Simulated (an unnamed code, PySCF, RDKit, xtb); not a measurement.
# Al2SiH4ClF: from the formula to a structure, part 3 of 3

Only the formula Al2SiH4ClF is given. Aim: find the structure of lowest free energy at 298.15 K, then its properties.

xtb, the unnamed code and PySCF; isolated molecules.

### Step 14. Density, orbitals and dipole (PBE0/def2-TZVPD)

input.yaml reads:

```yaml
crystal:
  periodic: [false, false, false]
  atoms:
    - symbol: Al
      position_ang: [-0.641959, -2.177881, 1.785668]
    - symbol: Al
      position_ang: [-1.406571, -0.705202, -1.089519]
    - symbol: Cl
      position_ang: [-1.848266, -2.989408, 0.119333]
    - symbol: F
      position_ang: [-0.488734, -3.228590, 3.054813]
    - symbol: Si
      position_ang: [-0.085973, 0.004363, 0.896587]
    - symbol: H
      position_ang: [-0.585893, -1.248790, -2.333662]
    - symbol: H
      position_ang: [-2.903423, -0.186019, -1.172689]
    - symbol: H
      position_ang: [1.397621, 0.140370, 0.819957]
    - symbol: H
      position_ang: [-0.598778, 1.057374, 1.820510]
basis:
  gaussian:
    orbitals: def2-TZVPD
hamiltonian:
  xc: {name: PBE0}
output:
  forces: true
  orbitals: {seedname: orbitals}
```

Command:

```console
dft run input.yaml --threads 1 --pin off --max-ram 2610MiB --events-out events.jsonl --progress --plain --runs-dir runs
```

The program printed (excerpt; [...] marks lines left out):

```text
Warning: RAYON_NUM_THREADS=1 ignored (pool sized by the plan → 1); use --threads N
Functional definition: PBE0
  name "PBE0"
[...]
1593 factors; their error is unknown
[...]
mean field -36365.98435030 eV, -1336.4252751239 hartree, gradient 5.7e-5 eV, S^2 0.000000; 0 other end points of the search recorded, 0 dependent functions left out
[...]
reference -36365.98440654 eV, -1336.4252771908 hartree; 35, 35 occupied and 216, 216 virtual orbitals, 1593 factors
[...]
Atom 4 at    -0.085973     0.004363     0.896587 Å, force    -0.004215    -0.038090     0.026567 eV/Å
Atom 5 at    -0.585893    -1.248790    -2.333662 Å, force    -0.014613     0.001418     0.014709 eV/Å
Atom 6 at    -2.903423    -0.186019    -1.172689 Å, force     0.016916    -0.012987    -0.000624 eV/Å
Atom 7 at     1.397621     0.140370     0.819957 Å, force    -0.020973    -0.028941    -0.013856 eV/Å
Atom 8 at    -0.598778     1.057374     1.820510 Å, force    -0.020007    -0.029822    -0.014432 eV/Å
Dipole moment:     0.123943     0.150108     0.109973 e Å
```

Wall time 13 s (1 thread of Intel Xeon 6975P-C (Granite Rapids), shared host); peak memory 0.85 GiB.

### Step 15. Frequencies after a tight-binding relaxation (GFN2-xTB)

start.xyz reads:

```xyz
9
c352c
Al    -0.641959    -2.177881     1.785668
Al    -1.406571    -0.705202    -1.089519
Cl    -1.848266    -2.989408     0.119333
F     -0.488734    -3.228590     3.054813
Si    -0.085973     0.004363     0.896587
H     -0.585893    -1.248790    -2.333662
H     -2.903423    -0.186019    -1.172689
H      1.397621     0.140370     0.819957
H     -0.598778     1.057374     1.820510
```

Command:

```console
xtb start.xyz --gfn 2 --ohess tight
```

The program printed (excerpt; [...] marks lines left out):

```text
[...]
         ::                     SUMMARY                     ::
         :::::::::::::::::::::::::::::::::::::::::::::::::::::
         :: total energy             -15.354290146767 Eh    ::
         :: gradient norm              0.000135262745 Eh/a0 ::
         :: HOMO-LUMO gap              2.753460648268 eV    ::
         ::.................................................::
         :: SCC energy               -15.408560655103 Eh    ::
         :: -> isotropic ES            0.059391825863 Eh    ::
         :: -> anisotropic ES          0.001706347993 Eh    ::
         :: -> anisotropic XC         -0.005835440445 Eh    ::
         :: -> dispersion             -0.007190318054 Eh    ::
         :: repulsion energy           0.054270508336 Eh    ::
         :: add. restraining           0.000000000000 Eh    ::
         :: total charge              -0.000000000000 e     ::
         :::::::::::::::::::::::::::::::::::::::::::::::::::::
[...]
          | TOTAL ENERGY              -15.354290146764 Eh   |
          | TOTAL ENTHALPY            -15.312977964106 Eh   |
          | TOTAL FREE ENERGY         -15.356731217469 Eh   |
          | GRADIENT NORM               0.000135318201 Eh/α |
[...]
```

### Step 16. Electronic excitations (TD-PBE0/def2-SVPD)

An in-house driver calls PySCF's response routines at TD-PBE0/def2-SVPD; it has no typed input.

The program printed:

```text
coarse grid: 10064 points
cycle   1  E = -1335.6601888110  dE = -6.405e-03  |g| = 5.804e-01  |ddm| = 3.133e+00
cycle   2  E = -1335.5364759099  dE =  1.237e-01  |g| = 1.049e+00  |ddm| = 1.340e+00
cycle   3  E = -1335.7284604537  dE = -1.920e-01  |g| = 6.090e-02  |ddm| = 7.725e-01
cycle   4  E = -1335.7292873328  dE = -8.269e-04  |g| = 3.043e-02  |ddm| = 1.409e-01
cycle   5  E = -1335.7295609452  dE = -2.736e-04  |g| = 3.723e-03  |ddm| = 4.612e-02
cycle   6  E = -1335.7295654693  dE = -4.524e-06  |g| = 8.507e-04  |ddm| = 7.769e-03
final grid: 80544 points
cycle   7  E = -1335.8904893858  dE = -1.218e-05  |g| = 2.115e-03  |ddm| = 2.461e-02
cycle   8  E = -1335.8904889274  dE =  4.584e-07  |g| = 2.653e-03  |ddm| = 6.120e-03
cycle   9  E = -1335.8904905021  dE = -1.575e-06  |g| = 3.396e-04  |ddm| = 3.032e-03
cycle  10  E = -1335.8904905197  dE = -1.760e-08  |g| = 1.275e-04  |ddm| = 4.040e-04
cycle  11  E = -1335.8904905234  dE = -3.699e-09  |g| = 1.541e-05  |ddm| = 1.771e-04
cycle  12  E = -1335.8904905235  dE = -8.254e-11  |g| = 5.358e-06  |ddm| = 3.478e-05
converged SCF energy = -1335.8904905235

Static polarisability (au): isotropic 104.078, principal 83.659 110.286 118.288

Singlet excitations
state   eV       nm        f      main configurations
  1   4.0611    305.3   0.00464   H->L 0.99
  2   4.9396    251.0   0.16092   H->L+1 0.94
  3   5.3502    231.7   0.01325   H->L+2 0.91
  4   5.3895    230.0   0.00627   H-1->L 0.94
  5   5.6260    220.4   0.02046   H-2->L 0.94
  6   5.7739    214.7   0.00029   H-1->L+1 0.87, H-1->L+2 0.11
  7   6.1758    200.8   0.05423   H-2->L+1 0.90
  8   6.3692    194.7   0.00018   H-1->L+2 0.87, H-1->L+1 0.12

Triplet excitations (Tamm-Dancoff, eV): 3.4569 3.9220 4.7810
```

The roots found:

| excited state | energy (eV) | strength |
| --- | --- | --- |
| 1 | 4.061 | 0.0046 |
| 2 | 4.940 | 0.1609 |
| 3 | 5.350 | 0.0132 |
| 4 | 5.389 | 0.0063 |
| 5 | 5.626 | 0.0205 |
| 6 | 5.774 | 0.0003 |
| 7 | 6.176 | 0.0542 |
| 8 | 6.369 | 0.0002 |

### Step 17. NMR shieldings (GIAO PBE0/pcSseg-1)

An in-house driver calls PySCF's response routines at GIAO PBE0/pcSseg-1; it has no typed input.

The program printed:

```text
coarse grid: 10064 points
cycle   1  E = -1336.1744900456  dE =  2.894e-02  |g| = 6.347e-01  |ddm| = 2.751e+00
cycle   2  E = -1336.0384410659  dE =  1.360e-01  |g| = 1.141e+00  |ddm| = 1.185e+00
cycle   3  E = -1336.2495532508  dE = -2.111e-01  |g| = 7.357e-02  |ddm| = 7.468e-01
cycle   4  E = -1336.2506803438  dE = -1.127e-03  |g| = 3.483e-02  |ddm| = 1.206e-01
cycle   5  E = -1336.2509528824  dE = -2.725e-04  |g| = 4.462e-03  |ddm| = 3.646e-02
cycle   6  E = -1336.2509568239  dE = -3.941e-06  |g| = 1.451e-03  |ddm| = 6.415e-03
final grid: 80544 points
cycle   7  E = -1336.2833774603  dE = -2.307e-05  |g| = 3.734e-03  |ddm| = 1.030e-02
cycle   8  E = -1336.2833772227  dE =  2.376e-07  |g| = 3.325e-03  |ddm| = 6.150e-03
cycle   9  E = -1336.2833792280  dE = -2.005e-06  |g| = 7.790e-04  |ddm| = 3.523e-03
cycle  10  E = -1336.2833793180  dE = -8.994e-08  |g| = 1.953e-04  |ddm| = 5.161e-04
cycle  11  E = -1336.2833793250  dE = -7.016e-09  |g| = 2.925e-05  |ddm| = 1.933e-04
cycle  12  E = -1336.2833793252  dE = -2.051e-10  |g| = 8.422e-06  |ddm| = 3.948e-05
converged SCF energy = -1336.2833793252

GIAO shielding tensors (ppm)
atom      isotropic    diamagn.    paramagn.     s11        s22        s33       span
  0 Al     417.112     792.596    -375.484    344.718    383.213    523.404    178.686
  1 Al     378.603     793.310    -414.707    341.492    373.391    420.926     79.434
  2 Cl     758.227    1148.966    -390.739    613.667    615.105   1045.909    432.243
  3 F      274.001     468.545    -194.544    158.260    258.232    405.510    247.250
  4 Si     474.546     881.682    -407.136    428.353    478.826    516.460     88.106
  5 H       26.317      28.090      -1.773     23.059     24.900     30.991      7.932
  6 H       26.316      27.880      -1.564     23.059     24.900     30.991      7.932
  7 H       27.966      29.562      -1.597     24.807     25.182     33.908      9.101
  8 H       27.966      29.165      -1.200     24.806     25.181     33.911      9.104
```

Isotropic shieldings (absolute, not shifts):

| atoms | shielding (ppm) |
| --- | --- |
| Al1 | 417.1 |
| Al2 | 378.6 |
| Cl3 | 758.2 |
| F4 | 274.0 |
| Si5 | 474.5 |
| H6 | 26.32 |
| H7 | 26.32 |
| H8 | 27.97 |
| H9 | 27.97 |

### Step 18. The cation at the same geometry (PBE0/def2-TZVPD)

input.yaml: that of step 14 with these lines changed.

```diff
@@ -24,6 +24,7 @@
     orbitals: def2-TZVPD
+total_charge: 1
 hamiltonian:
-  xc: {name: PBE0}
-output:
-  forces: true
-  orbitals: {seedname: orbitals}
+  xc: pbe0
+magnetization:
+  spin_polarized: true
+  initial_magnetization: 1
```

Command:

```console
dft run input.yaml --threads 1 --pin off --max-ram 2610MiB --events-out events.jsonl --progress --plain --runs-dir runs
```

The program printed (excerpt; [...] marks lines left out):

```text
Warning: RAYON_NUM_THREADS=1 ignored (pool sized by the plan → 1); use --threads N
[... 2 set-up lines as earlier in the session ...]
[...]
1593 factors; their error is unknown
[...]
mean field -36356.89754140 eV, -1336.0913410562 hartree, gradient 5.2e-5 eV, S^2 0.759015; 2 other end points of the search recorded, 0 dependent functions left out
reference -36356.89759213 eV, -1336.0913429204 hartree; 35, 34 occupied and 216, 217 virtual orbitals, 1593 factors
Total energy: -36356.89759213 eV, -1336.0913429204 hartree
```

Run time: 36 s. Hardware: 1 thread of Intel Xeon 6975P-C (Granite Rapids), shared host; peak memory 0.72 GiB.

Difference from the parent: 9.09 eV.

### Step 19. The anion at the same geometry (PBE0/def2-TZVPD)

input.yaml reads:

```yaml
crystal:
  periodic: [false, false, false]
  atoms:
    - {symbol: Al, position_ang: [-0.641959, -2.177881, 1.785668]}
    - {symbol: Al, position_ang: [-1.406571, -0.705202, -1.089519]}
    - {symbol: Cl, position_ang: [-1.848266, -2.989408, 0.119333]}
    - {symbol: F, position_ang: [-0.488734, -3.228590, 3.054813]}
    - {symbol: Si, position_ang: [-0.085973, 0.004363, 0.896587]}
    - {symbol: H, position_ang: [-0.585893, -1.248790, -2.333662]}
    - {symbol: H, position_ang: [-2.903423, -0.186019, -1.172689]}
    - {symbol: H, position_ang: [1.397621, 0.140370, 0.819957]}
    - {symbol: H, position_ang: [-0.598778, 1.057374, 1.820510]}
basis:
  gaussian: {orbitals: def2-TZVPD}
total_charge: -1
magnetization: {spin_polarized: true, initial_magnetization: 1}
hamiltonian: {xc: pbe0}
scf: {lower_state_search: off}
```

Command:

```console
dft run input.yaml --threads 1 --pin off --max-ram 2610MiB --events-out events.jsonl --progress --plain --runs-dir runs
```

The program printed (excerpt; [...] marks lines left out):

```text
Warning: RAYON_NUM_THREADS=1 ignored (pool sized by the plan → 1); use --threads N
[... 2 set-up lines as earlier in the session ...]
[...]
1593 factors; their error is unknown
[...]
mean field -36366.61613878 eV, -1336.4484929225 hartree, gradient 9.4e-6 eV, S^2 0.762677; 0 other end points of the search recorded, 0 dependent functions left out
reference -36366.61619542 eV, -1336.4484950038 hartree; 36, 35 occupied and 215, 216 virtual orbitals, 1593 factors
Total energy: -36366.61619542 eV, -1336.4484950038 hartree
Checks for a lower state left out: stability, starts, cluster_reference, orbital_swaps, neighbouring_geometries, increment
```

Wall time 15 s (1 thread of Intel Xeon 6975P-C (Granite Rapids), shared host); peak memory 0.64 GiB.

Parent less the species with the added electron: 0.63 eV.

### Step 20. The triplet at the same geometry (PBE0/def2-TZVPD)

input.yaml: that of step 19 with these lines changed.

```diff
@@ -13,6 +13,8 @@
 basis:
-  gaussian: {orbitals: def2-TZVPD}
-total_charge: -1
-magnetization: {spin_polarized: true, initial_magnetization: 1}
-hamiltonian: {xc: pbe0}
-scf: {lower_state_search: off}
+  gaussian:
+    orbitals: def2-TZVPD
+magnetization:
+  spin_polarized: true
+  initial_magnetization: 2
+hamiltonian:
+  xc: pbe0
```

Command:

```console
dft run input.yaml --threads 1 --pin off --max-ram 2610MiB --events-out events.jsonl --progress --plain --runs-dir runs
```

The program printed (excerpt; [...] marks lines left out):

```text
Warning: RAYON_NUM_THREADS=1 ignored (pool sized by the plan → 1); use --threads N
[... 2 set-up lines as earlier in the session ...]
[...]
1593 factors; their error is unknown
[...]
mean field -36362.54480151 eV, -1336.2988740373 hartree, gradient 1.0e-5 eV, S^2 2.011429; 4 other end points of the search recorded, 0 dependent functions left out
reference -36362.54485739 eV, -1336.2988760909 hartree; 36, 34 occupied and 215, 217 virtual orbitals, 1593 factors
Total energy: -36362.54485739 eV, -1336.2988760909 hartree
```

Wall time 36 s (1 thread of Intel Xeon 6975P-C (Granite Rapids), shared host); peak memory 0.73 GiB.

It lies 3.44 eV above the singlet.

### Step 21. Summary of results

The summary covers parts 1 to 3.

| quantity | value |
| --- | --- |
| lowest structure found | [F][Al]1[SiH2][AlH2][Cl]1 ‡, singlet, Cs |
| next finalist | [F][AlH][Si@H]([AlH2])Cl, singlet, 23.0 kcal/mol higher in G |
| share at equilibrium, among the finalists | 100.0 % |
| funnel | 107 starts, 95 minima at GFN2-xTB, 19 screening runs, 3 rescued, 4 relaxed, 3 ranked |
| harmonic wavenumbers, lowest and highest (B3LYP/6-31G*) | 27 and 2227 cm⁻¹ |
| rotational constants, same geometry | 0.07855, 0.04884, 0.03088 cm⁻¹ |
| dipole moment (PBE0/def2-TZVPD) | 1.07 D |
| HOMO energy (PBE0/def2-TZVPD) | -7.32 eV |
| LUMO energy (PBE0/def2-TZVPD) | -2.10 eV |
| HOMO–LUMO gap (PBE0/def2-TZVPD) | 5.23 eV |
| lowest excitation (TD-PBE0/def2-SVPD) | 4.06 eV (f = 0.005) |
| strongest of the states computed, same level | 4.94 eV (f = 0.161) |
| lowest triplet excitation, same level, Tamm-Dancoff | 3.46 eV |
| vertical ionisation energy | 9.09 eV |
| vertical electron affinity | 0.63 eV |
| vertical triplet less singlet | +3.44 eV |

**Reading.** The lowest structure found is `[F][Al]1[SiH2][AlH2][Cl]1` ‡. Among the finalists first place is clear (23.0 kcal/mol); structures outside the list aren't covered. r2SCAN-D4/def2-SVP, B3LYP/6-31G*, HF/def2-SVP and MP2/def2-SVP already put its bonding pattern lowest among the structures in one piece. 39 minima inside the window were never screened. Lowest found is not proven lowest: the search is finite, and each finalist counts with one conformer. Patterns outside the rules of the enumeration were met only by chance.

‡ marks the bonded skeleton alone, with all bonds drawn single: no Lewis structure was assigned that passes a check against the bond lengths.
